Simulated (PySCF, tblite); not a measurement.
# C₅H₁₀OSeSi₂: geometry, infrared bands and NMR shifts

What infrared bands and NMR shifts should C₅H₁₀OSeSi₂ (`COC1=C[Se][SiH2]C=C[SiH2]1`) show?

Computed with tblite 0.8.0 and PySCF 2.14.0, with density-fitted response routines of our own, on a single molecule in the gas phase. Atoms count from 0, in the outputs and in this text.

## 1. The starting structure

19 atoms, charge 0, multiplicity 1; geometry from: force field or distance geometry start.

Bonds of the start (Å): C0–O1 1.39, O1–C2 1.40, C2–C3 1.34, C3–Se4 1.92, Se4–Si5 2.28, Si5–C6 1.83, C6–C7 1.35, C7–Si8 1.79, Si8–C2 1.80, C0–H9 1.11, C0–H10 1.13, C0–H11 1.10, C3–H12 1.07, Si5–H13 1.45, Si5–H14 1.48, C6–H15 1.09, C7–H16 1.11, Si8–H17 1.49, Si8–H18 1.48.

## 2. Relaxing the molecule with GFN2-xTB

The job: settings as JSON, then the geometry in Å.

```
{"job": {"kind": "relax", "xc": "GFN2-xTB", "basis": "xTB"}, "charge": 0, "multiplicity": 1}
C      2.985000    -0.375900    -0.821500
O      2.356800    -0.032300     0.375700
C      0.996300     0.244900     0.538400
C      0.763000     1.560100     0.382000
Se    -0.921300     2.465700     0.505500
Si    -2.293900     1.315300    -0.905100
C     -2.601700    -0.313700    -0.141500
C     -1.764600    -1.173200     0.485400
Si    -0.020600    -1.199000     0.868600
H      4.058800    -0.533400    -0.570600
H      2.931800     0.511900    -1.516900
H      2.509500    -1.260800    -1.261100
H      1.602200     2.191400     0.199700
H     -1.751000     1.208500    -2.248200
H     -3.580800     2.036500    -0.915700
H     -3.644000    -0.636300    -0.186500
H     -2.333800    -2.062700     0.815300
H      0.114800    -1.618600     2.293200
H      0.583600    -2.319000     0.110900
```

Run with:

```
$ OMP_NUM_THREADS=1 python probes_run.py task.json out
```

One launch serves the whole session: the jobs run in the order shown.

The log of the run:

```text
step      E/eV     max force
  0    -718.90280    3.958
  1    -719.19812    2.424
  2    -719.31047    0.940
  3    -719.35788    0.562
  4    -719.39675    0.448
  5    -719.41183    0.321
  6    -719.42793    0.282
  7    -719.44182    0.303
  8    -719.45453    0.257
  9    -719.46367    0.192
 10    -719.47056    0.220
 11    -719.47711    0.225
 12    -719.48271    0.160
 13    -719.48646    0.146
 14    -719.48915    0.151
 15    -719.49183    0.144
 16    -719.49478    0.130
 17    -719.49725    0.103
 18    -719.49880    0.099
 19    -719.49987    0.084
 20    -719.50086    0.085
 21    -719.50186    0.087
 22    -719.50290    0.078
 23    -719.50399    0.092
 24    -719.50504    0.083
 25    -719.50589    0.072
 26    -719.50649    0.063
 27    -719.50697    0.059
 28    -719.50747    0.068
 29    -719.50794    0.061
 30    -719.50832    0.045
 31    -719.50860    0.046
 32    -719.50892    0.046
 33    -719.50936    0.076
 34    -719.50998    0.101
 35    -719.51069    0.101
 36    -719.51137    0.077
 37    -719.51201    0.067
 38    -719.51268    0.070
 39    -719.51348    0.092
 40    -719.51439    0.104
 41    -719.51531    0.092
 42    -719.51619    0.065
 43    -719.51701    0.080
 44    -719.51777    0.076
 45    -719.51849    0.062
 46    -719.51915    0.069
 47    -719.51979    0.062
 48    -719.52047    0.088
 49    -719.52120    0.083
 50    -719.52193    0.058
 51    -719.52258    0.054
 52    -719.52317    0.060
 53    -719.52381    0.086
 54    -719.52455    0.085
 55    -719.52531    0.060
 56    -719.52595    0.051
 57    -719.52650    0.056
 58    -719.52710    0.073
 59    -719.52772    0.080
 60    -719.52832    0.103
 61    -719.52884    0.064
 62    -719.52924    0.028
 63    -719.52939    0.027
 64    -719.52972    0.039
 65    -719.52991    0.037
 66    -719.53008    0.026
 67    -719.53021    0.028
 68    -719.53034    0.028
 69    -719.53043    0.021
 70    -719.53050    0.016
 71    -719.53054    0.016
 72    -719.53059    0.017
 73    -719.53064    0.018
 74    -719.53069    0.019
 75    -719.53074    0.017
 76    -719.53079    0.020
 77    -719.53084    0.019
 78    -719.53092    0.021
 79    -719.53099    0.019
 80    -719.53105    0.021
 81    -719.53110    0.023
 82    -719.53118    0.025
 83    -719.53127    0.022
 84    -719.53136    0.019
 85    -719.53141    0.013
 86    -719.53145    0.016
 87    -719.53150    0.016
 88    -719.53157    0.021
 89    -719.53167    0.025
 90    -719.53175    0.028
 91    -719.53183    0.027
 92    -719.53192    0.024
 93    -719.53202    0.029
 94    -719.53212    0.027
 95    -719.53219    0.016
 96    -719.53224    0.015
 97    -719.53230    0.019
 98    -719.53239    0.028
 99    -719.53249    0.031
100    -719.53257    0.023
101    -719.53262    0.015
102    -719.53266    0.017
103    -719.53272    0.020
104    -719.53280    0.025
105    -719.53290    0.021
106    -719.53299    0.021
107    -719.53308    0.024
108    -719.53318    0.031
109    -719.53332    0.038
110    -719.53347    0.033
111    -719.53358    0.024
112    -719.53364    0.022
113    -719.53369    0.017
114    -719.53379    0.021
115    -719.53392    0.022
116    -719.53404    0.026
117    -719.53416    0.029
118    -719.53433    0.038
119    -719.53462    0.059
120    -719.53492    0.069
121    -719.53534    0.062
122    -719.53572    0.051
123    -719.53624    0.053
124    -719.53656    0.076
125    -719.53740    0.094
126    -719.53785    0.239
127    -719.53915    0.104
128    -719.54033    0.076
129    -719.54155    0.197
130    -719.54315    0.113
131    -719.54702    0.119
132    -719.55019    0.544
133    -719.55797    0.293
134    -719.56744    0.130
135    -719.56935    0.413
136    -719.57483    0.173
137    -719.57852    0.150
138    -719.58282    0.152
139    -719.58569    0.175
140    -719.58874    0.155
141    -719.59187    0.163
142    -719.59445    0.350
143    -719.60587    0.382
144    -719.61462    0.238
145    -719.62205    0.532
146    -719.62930    0.299
147    -719.63690    0.211
148    -719.64193    0.223
149    -719.64664    0.277
150    -719.65221    0.199
151    -719.65627    0.213
152    -719.66139    0.161
153    -719.66617    0.173
154    -719.67137    0.213
155    -719.67682    0.225
156    -719.67839    0.429
157    -719.68853    0.228
158    -719.69379    0.172
159    -719.70159    0.197
160    -719.70542    0.189
161    -719.70897    0.121
162    -719.71257    0.111
163    -719.71663    0.144
164    -719.72104    0.163
165    -719.72422    0.152
166    -719.72808    0.108
167    -719.73176    0.100
168    -719.73486    0.126
169    -719.73783    0.103
170    -719.73980    0.102
171    -719.74109    0.064
172    -719.74180    0.059
173    -719.74242    0.057
174    -719.74317    0.072
175    -719.74397    0.059
176    -719.74457    0.055
177    -719.74493    0.049
178    -719.74518    0.041
179    -719.74544    0.039
180    -719.74580    0.052
181    -719.74625    0.060
182    -719.74661    0.041
183    -719.74679    0.022
184    -719.74689    0.017
185    -719.74695    0.022
186    -719.74702    0.021
187    -719.74709    0.016
188    -719.74714    0.014
189    -719.74718    0.013
190    -719.74721    0.010
191    -719.74724    0.011
192    -719.74728    0.012
193    -719.74732    0.016
194    -719.74737    0.016
195    -719.74740    0.013
196    -719.74744    0.015
197    -719.74746    0.011
198    -719.74747    0.007
```

Step by step: (not every step is listed)

| step | energy from step 0 (eV) | largest force (eV/Å) |
| --- | --- | --- |
| 0 | 0.0000 | 3.9581 |
| 1 | -0.2953 | 2.4243 |
| 2 | -0.4077 | 0.9396 |
| 3 | -0.4551 | 0.5624 |
| 4 | -0.4940 | 0.4479 |
| 5 | -0.5090 | 0.3206 |
| 6 | -0.5251 | 0.2821 |
| 7 | -0.5390 | 0.3029 |
| 8 | -0.5517 | 0.2571 |
| 26 | -0.6037 | 0.0630 |
| 44 | -0.6150 | 0.0757 |
| 62 | -0.6264 | 0.0275 |
| 80 | -0.6283 | 0.0211 |
| 98 | -0.6296 | 0.0276 |
| 116 | -0.6312 | 0.0259 |
| 134 | -0.6646 | 0.1301 |
| 152 | -0.7586 | 0.1606 |
| 170 | -0.8370 | 0.1025 |
| 188 | -0.8443 | 0.0137 |
| 193 | -0.8445 | 0.0161 |
| 194 | -0.8446 | 0.0160 |
| 195 | -0.8446 | 0.0134 |
| 196 | -0.8446 | 0.0148 |
| 197 | -0.8447 | 0.0108 |
| 198 | -0.8447 | 0.0071 |

Distances of close pairs at the start and the end, largest changes first:

| bond | before (Å) | after (Å) | change (Å) |
| --- | --- | --- | --- |
| C7–Si8 | 1.786 | 1.887 | +0.101 |
| C2–Si8 | 1.797 | 1.897 | +0.100 |
| Si5–C6 | 1.825 | 1.882 | +0.057 |
| C0–H10 | 1.129 | 1.095 | -0.034 |
| O1–C2 | 1.398 | 1.373 | -0.025 |
| C0–H9 | 1.114 | 1.089 | -0.025 |
| Si8–H17 | 1.491 | 1.468 | -0.023 |
| C6–C7 | 1.354 | 1.331 | -0.023 |

The next job starts from the end point, and lists it.

## 3. Vibrational analysis with GFN2-xTB

The job: settings as JSON, then the geometry in Å.

```
{"job": {"kind": "ir", "xc": "GFN2-xTB", "basis": "xTB"}, "charge": 0, "multiplicity": 1}
C      3.283576     0.044828    -0.457965
O      2.112101    -0.657190    -0.122290
C      0.923311     0.015560     0.012906
C      0.801592     1.324625    -0.199433
Se    -0.764925     2.396461    -0.069127
Si    -2.345209     1.013615    -0.975614
C     -2.875484    -0.233744     0.330210
C     -2.045324    -1.086224     0.926506
Si    -0.222181    -1.397005     0.552776
H      4.076302    -0.700802    -0.493299
H      3.525842     0.800492     0.296162
H      3.191692     0.527165    -1.436762
H      1.651763     1.944054    -0.454424
H     -1.748797     0.372570    -2.148011
H     -3.446334     1.907341    -1.327314
H     -3.917409    -0.213514     0.633822
H     -2.450504    -1.742668     1.690698
H      0.391749    -1.918169     1.780014
H     -0.151564    -2.388145    -0.531153
```

The log of the run:

```text
mode    cm-1     km/mol
  1      -7.8      0.70
  2      75.3      1.71
  3      96.7      1.05
  4     114.0      3.34
  5     166.8      2.70
  6     180.0      1.33
  7     185.5      2.89
  8     265.0      2.87
  9     269.4      0.32
 10     298.7      6.11
 11     353.1     21.85
 12     358.3      9.61
 13     406.0     14.77
 14     433.5     19.76
 15     476.9     33.66
 16     515.6     62.49
 17     551.0     18.10
 18     579.2     34.13
 19     619.8     34.36
 20     637.7     63.58
 21     675.1     51.14
 22     683.2     65.23
 23     731.9    202.19
 24     736.0    211.69
 25     749.8    393.60
 26     759.8    223.63
 27     767.3     38.92
 28     826.8     45.50
 29     956.6      0.20
 30     981.4     80.42
 31    1115.5      2.33
 32    1121.5    224.43
 33    1158.0     26.12
 34    1175.5     10.65
 35    1246.0      0.29
 36    1324.4      3.81
 37    1394.8      0.11
 38    1467.6      5.72
 39    1483.9      7.70
 40    1620.6     35.35
 41    1629.2      0.72
 42    2197.0    247.64
 43    2223.4    275.38
 44    2245.8    282.56
 45    2271.4    247.61
 46    2929.3     35.61
 47    2944.7     23.22
 48    2989.0     30.78
 49    3007.0     64.85
 50    3024.9     21.00
 51    3027.9     21.13
```

The strongest bands and the atoms that carry them (share of the mass-weighted mode):

| cm⁻¹ | km/mol | atoms |
| --- | --- | --- |
| 736 | 211.7 | H12 61 %, C3 13 % |
| 750 | 393.6 | H17 31 %, H18 28 %, C6 11 % |
| 760 | 223.6 | H17 25 %, H18 20 %, Si8 13 % |
| 1122 | 224.4 | O1 47 %, C2 24 %, C0 17 % |
| 2197 | 247.6 | H18 95 % |
| 2223 | 275.4 | H17 95 % |
| 2246 | 282.6 | H13 94 % |
| 2271 | 247.6 | H14 96 % |

## 4. NMR shieldings: PBE0/pcSseg-1

Same as in step 3 but for these lines:

```diff
@@ -1,2 +1,2 @@
-{"job": {"kind": "ir", "xc": "GFN2-xTB", "basis": "xTB"}, "charge": 0, "multiplicity": 1}
+{"job": {"kind": "nmr", "xc": "PBE0", "basis": "pcSseg-1"}, "charge": 0, "multiplicity": 1}
 C      3.283576     0.044828    -0.457965
```

With the program's defaults for keys left out, this is: GIAO PBE0/pcSseg-1 NMR shielding, non-relativistic, gas phase.

The log of the run:

```text
coarse grid: 75960 points
cycle   1  E = -3251.0491638610  dE =  8.874e-02  |g| = 8.404e-01  |ddm| = 4.314e+00
cycle   2  E = -3251.0045850590  dE =  4.458e-02  |g| = 8.219e-01  |ddm| = 1.032e+00
cycle   3  E = -3251.1055542539  dE = -1.010e-01  |g| = 2.715e-01  |ddm| = 8.029e-01
cycle   4  E = -3251.1181562424  dE = -1.260e-02  |g| = 7.571e-02  |ddm| = 2.484e-01
cycle   5  E = -3251.1193197564  dE = -1.164e-03  |g| = 2.754e-02  |ddm| = 8.979e-02
cycle   6  E = -3251.1195044963  dE = -1.847e-04  |g| = 5.170e-03  |ddm| = 2.657e-02
cycle   7  E = -3251.1195101711  dE = -5.675e-06  |g| = 1.686e-03  |ddm| = 6.252e-03
final grid: 157896 points
cycle   8  E = -3251.1194294412  dE =  6.432e-07  |g| = 2.323e-03  |ddm| = 5.469e-03
cycle   9  E = -3251.1194275211  dE =  1.920e-06  |g| = 3.536e-03  |ddm| = 6.261e-03
cycle  10  E = -3251.1194309185  dE = -3.397e-06  |g| = 5.036e-04  |ddm| = 3.804e-03
cycle  11  E = -3251.1194309785  dE = -5.994e-08  |g| = 7.196e-05  |ddm| = 4.881e-04
cycle  12  E = -3251.1194309793  dE = -8.340e-10  |g| = 1.418e-05  |ddm| = 6.042e-05
converged SCF energy = -3251.1194309793

GIAO shielding tensors (ppm)
atom      isotropic    diamagn.    paramagn.     s11        s22        s33       span
  0 C      131.010     243.517    -112.507     98.440    116.765    177.824     79.384
  1 O      197.193     400.673    -203.480     63.464    233.021    295.095    231.631
  2 C       22.610     257.940    -235.329    -73.137     43.007     97.960    171.097
  3 C       76.446     257.417    -180.970     -4.660     81.461    152.538    157.199
  4 Se    1910.291    3001.713   -1091.422   1553.898   1858.161   2318.814    764.916
  5 Si     385.581     880.179    -494.599    342.187    391.408    423.147     80.960
  6 C       26.979     259.955    -232.976    -96.863      8.339    169.460    266.323
  7 C       28.570     261.192    -232.621    -92.966      9.537    169.140    262.106
  8 Si     408.462     882.111    -473.649    362.364    418.117    444.904     82.540
  9 H       27.583      27.301       0.282     23.364     25.855     33.530     10.166
 10 H       28.266      28.776      -0.510     24.878     25.856     34.063      9.184
 11 H       28.209      29.110      -0.901     24.749     26.134     33.744      8.996
 12 H       25.907      33.491      -7.584     20.023     26.237     31.462     11.439
 13 H       26.463      29.581      -3.118     23.476     24.488     31.426      7.951
 14 H       26.724      28.689      -1.965     22.166     24.578     33.428     11.262
 15 H       24.061      28.040      -3.979     21.632     24.437     26.115      4.483
 16 H       24.217      29.074      -4.857     22.310     23.846     26.495      4.185
 17 H       27.100      30.068      -2.968     23.114     26.076     32.110      8.996
 18 H       26.801      29.952      -3.151     23.723     25.523     31.157      7.435
```

Run time: 72 s. Hardware: 1 thread of Intel Xeon 6975P-C, shared host; peak memory 1.1 GiB.

The references, computed at this level on geometries of the same kind, shield at (ppm): ¹H TMS 31.72, ¹³C TMS 186.9, ²⁹Si TMS 349.2, ¹⁷O H2O 336.1, ⁷⁷Se Me2Se 1758. Their shielding less the atom's gives the shift. The references are single molecules in the gas phase, so shifts against H2O, NH3, PH3, H3PO4 or CFCl3 are not on the usual liquid scales and can be off by tens of ppm. Atoms listed in one row are averaged.

| atoms | environment | σ (ppm) | δ (ppm) |
| --- | --- | --- | --- |
| C2 | alkene carbon bearing oxygen | 22.6 | 164.3 |
| C6 | alkene CH | 27.0 | 159.9 |
| C7 | alkene CH | 28.6 | 158.4 |
| C3 | β carbon of an enol-ether or enamine type C=C | 76.4 | 110.5 |
| C0 | methyl carbon bonded to O | 131.0 | 55.9 |
| H15 | hydrogen on an alkene CH | 24.06 | 7.66 |
| H16 | hydrogen on an alkene CH | 24.22 | 7.50 |
| H12 | hydrogen on a β carbon of an enol-ether or enamine type C=C | 25.91 | 5.81 |
| H13, H14 | hydrogen on a silicon bonded to C, Se, in a 7-membered ring | 26.59 | 5.12 |
| H17, H18 | hydrogen on a silicon bonded to 2 C, in a 7-membered ring | 26.95 | 4.77 |
| H9, H10, H11 | hydrogen on a methyl carbon bonded to O | 28.02 | 3.70 |
| O1 | ether oxygen | 197.2 | 138.9 |
| Se4 | selenium bonded to C, Si, in a 7-membered ring | 1910 | -152 |
| Si5 | silicon bonded to C, Se, 2 H, in a 7-membered ring | 385.6 | -36.4 |
| Si8 | silicon bonded to 2 C, 2 H, in a 7-membered ring | 408.5 | -59.3 |

The run also stored atomic charges by several schemes (e):

| atoms | Mulliken | IAO | Hirshfeld | ESP fit |
| --- | --- | --- | --- | --- |
| C0 | -0.04 | -0.21 | -0.03 | -0.16 |
| O1 | -0.50 | -0.33 | -0.10 | -0.32 |
| C2 | -0.01 | -0.08 | -0.03 | 0.26 |
| C3 | -0.29 | -0.37 | -0.12 | -0.44 |
| Se4 | -0.28 | -0.04 | -0.04 | -0.14 |
| Si5 | 0.64 | 0.62 | 0.29 | 0.17 |
| C6 | -0.39 | -0.41 | -0.14 | -0.04 |
| C7 | -0.42 | -0.40 | -0.13 | -0.45 |
| Si8 | 0.76 | 0.74 | 0.32 | 0.43 |

Mayer bond orders: C0–O1 0.90, O1–C2 0.95, C2–C3 1.69, C3–Se4 1.05, Se4–Si5 0.94, Si5–C6 0.88, C6–C7 1.94, C7–Si8 0.88, Si8–C2 0.86.

Ring of atoms C2, C3, Se4, Si5, C6, C7, Si8: NICS(0) -0.9, NICS(1) -1.2, NICS(1)zz 5.0 ppm (means of both faces).

The fields below are evaluated on a grid from the run's orbitals.

Frontier orbitals at PBE0/pcSseg-1, with the share of their density that lies nearest to each atom:

| orbital | energy (eV) | lies on |
| --- | --- | --- |
| HOMO | -6.01 | Se4 50 %; C2, C3 about 13 % each; O1 10 % |
| LUMO | -1.30 | C6, C7 about 24 % each; Si5 9 %; H15, H16 about 6 % each |

ELF in a plane through or near 7 of the atoms.

Ten even steps from ' ' (0.00) to '@' (1.00):
```
                                                        
                                                        
                            ::::                        
                          --****--    --@@@@++          
                          --####==....@@@@@@@@++        
                  ::==::..::******++==@@@@@@@@##        
            ....  --##++==----++##::  ++@@@@@@==        
          ..**##::  ++**##**::--++..%%..==--            
          ::**%%**  ..**%%**    ::....**##..            
        ::==::--==----====**::    --%%%%**##%%##..      
      --%%@@##..####%%++::%%**::  ..++..::@@@@@@--      
      **@@@@@@--**::++==%%%%....%%++##%%**%%@@%%..      
      ::@@@@**  ++@@##..::..**--@@##::**--....          
        ..::    ::++::  --..==..##****##==              
                        **##==::::::**%%**              
                      ..##%%**::    --**==              
                        --==--                          
                                                        
                                                        
                                                        
```
The map spans 13.3 Å across and 10.4 Å up, centred on the molecule. Atoms in the plane (x, y in Å): C0 (-3.3, 0.0), O1 (-2.1, -0.7), C2 (-0.9, -0.1), Si5 (2.3, 1.4), C6 (2.9, -0.3), Si8 (0.3, -1.5), H14 (3.3, 2.4).

log10 of the density (e/Å³) in the same plane.

Ten even steps from ' ' (-4.0) to '@' (1.8):
```
                                                        
                          ..................            
                        ..::----::::::::::::....        
                    ..::----======------==----::..      
              ....::------==++++++====++++++==--..      
          ..::::--========++++++++++++**##**==--::      
        ..::----====++++++++++++**********++==--..      
      ..--==++++++==++******++++**##@@##**++==--..      
    ..::--++******++++******++==++********++==--::      
    ..--==**##%%******####**++====++**####**++==::..    
    ::--++**##%%##########**++++++++**####****++--..    
    ::--++******##%%%%**************####****++==::..    
    ..::==++++++++##**++++**@@%%**####**++====--::      
      ..::------==++====++**##**********++----::        
        ......::------==++****++++++++++==--::..        
                  ..::--==++++==========--::..          
                  ..::::--------::::::::::..            
                    ....::::::::......                  
                        ........                        
                                                        
```
The map spans 13.3 Å across and 10.4 Å up, centred on the molecule. Atoms in the plane (x, y in Å): C0 (-3.3, 0.0), O1 (-2.1, -0.7), C2 (-0.9, -0.1), Si5 (2.3, 1.4), C6 (2.9, -0.3), Si8 (0.3, -1.5), H14 (3.3, 2.4).

On the surface of density 0.002 e/bohr³ the electrostatic potential runs from -0.93 V near Se4 to 1.08 V near H14.

## 5. Results

| quantity | value |
| --- | --- |
| strongest single infrared mode (GFN2-xTB) | 750 cm⁻¹, 394 km/mol |
| zero-point energy (GFN2-xTB) | 80.1 kcal/mol |
| ¹³C shifts against TMS (PBE0/pcSseg-1) | 164.3, 159.9, 158.4, 110.5, 55.9 ppm |
| ¹H shifts against TMS (PBE0/pcSseg-1, means over atoms taken as alike) | 7.66, 7.50, 5.81, 5.12, 4.77, 3.70 ppm |
| ¹⁷O shifts against H2O (PBE0/pcSseg-1) | 138.9 ppm |
| ⁷⁷Se shifts against Me2Se (PBE0/pcSseg-1) | -152 ppm |
| ²⁹Si shifts against TMS (PBE0/pcSseg-1) | -36.4, -59.3 ppm |
| surface potential, least and greatest | -0.93 V and 1.08 V |

Over 198 steps the energy fell by 0.845 eV; of the close pairs, C7–Si8 changed most, 1.786 to 1.887 Å. The lowest mode is slightly imaginary (8i cm⁻¹), a soft motion within the noise of the Hessian, so the minimum is not strictly shown. The strongest single mode, at 750 cm⁻¹, is carried by H17, H18, C6. Unscaled tight-binding wavenumbers are off by several per cent, some by more. Its intensities can rank the bands wrongly. At PBE0/pcSseg-1: The largest span, 765 ppm, is at Se4, where the paramagnetic term is -1091 ppm. By nearest atom (PBE0/pcSseg-1), the HOMO sits on Se4 50 %; C2, C3 about 13 % each and the LUMO on C6, C7 about 24 % each; Si5 9 %. Spin-orbit coupling is left out, which matters for shieldings and couplings at and beside the heavy atoms.
